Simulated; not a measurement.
**ClZn: test of scalar relativity**

Wanted for ClZn: a test of scalar relativity.

Computed with the Python package of the program. The levels of theory stand in the script.

## (1) The system

Bond lengths: Zn1–Cl2 2.160 Å.

The script holds or builds the structure itself.

## (2) The script

Input file x2c_clzn.py:

```python
'''ClZn with and without the spin-free two-component Hamiltonian.'''

import dft as az
import numpy as np

clzn = (
    az.Crystal.molecule()
    .atom('Zn', (0.0, 0.0, 0.0))
    .atom('Cl', (0.0, 0.0, 2.16))
)

base = (
    clzn.calculation()
    .functional('PBE')
    .spin('collinear', total=1)
    .forces()
)
# a set contracted for a scalar-relativistic Hamiltonian goes with the relativistic run
sets = {'none': 'cc-pVTZ', 'scalar': 'cc-pVTZ-DK'}
found = {kind: base.basis(gaussian=basis).pseudopotentials(relativity=kind).run().report for kind, basis in sets.items()}
for kind, each in found.items():
    dipole = 4.803205 * np.linalg.norm(each['charge_distribution']['dipole_moment_e_ang'])
    print(f'{kind:7s} E = {each["free_energy_ev"]:.4f} eV  dipole {dipole:.3f} D  largest force component {np.abs(each["forces_ev_ang"]).max():.4f} eV/A')
print(f'relativity lowers the total energy by {found["none"]["free_energy_ev"] - found["scalar"]["free_energy_ev"]:.3f} eV')
```

## (3) The calls as engine input

The package turns the script's settings into the engine's input (first run):

```yaml
crystal:
  periodic: [false, false, false]
  atoms:
    - { symbol: Zn, position_ang: [0.0, 0.0, 0.0] }
    - { symbol: Cl, position_ang: [0.0, 0.0, 2.16] }
basis:
  gaussian:
    orbitals: cc-pVTZ
hamiltonian:
  xc: pbe
  pseudopotentials:
    relativity: none
magnetization:
  spin_polarized: true
  initial_magnetization: 1.0
output:
  forces: true
```

## (4) The run

Started as:

```
> python x2c_clzn.py
```

The program printed:

```text
none    E = -60932.3446 eV  dipole 2.496 D  largest force component 0.0718 eV/A
scalar  E = -61420.3451 eV  dipole 2.439 D  largest force component 0.0235 eV/A
relativity lowers the total energy by 488.000 eV
```

Wall time 7.4 s (1 thread of Arm Neoverse V1, shared host); peak memory 0.22 GiB.

## (5) What changed from run to run

The engine's inputs for the other runs:

Run 2, against run 1:

```diff
@@ -8 +8 @@
-    orbitals: cc-pVTZ
+    orbitals: cc-pVTZ-DK
@@ -12 +12 @@
-    relativity: none
+    relativity: scalar
```

## (6) The runs side by side

From the records of these 2 runs:

```
run       basis  relativity  energy (eV)  <S²>  SCF cycles  CPU time (s)
  1     cc-pVTZ        none  -60932.3446  0.75          16           3.4
  2  cc-pVTZ-DK      scalar  -61420.3451  0.75          16           3.5
```

## (7) Summary of results

| quantity | value |
| --- | --- |
| relativistic lowering of the total energy | 488.000 eV |
| runs compared | 2 |

The total moves by -488.0 eV, nearly all in the cores, and the dipole from 2.50 to 2.44 D. The geometry is a force-field or estimated start, not a minimum of this method. The basis set changes with the Hamiltonian (a set recontracted for scalar relativity), and most of the change in the total lies in the cores. The species is open-shell (spin multiplicity 2). The spin state was assumed, and another may lie lower.
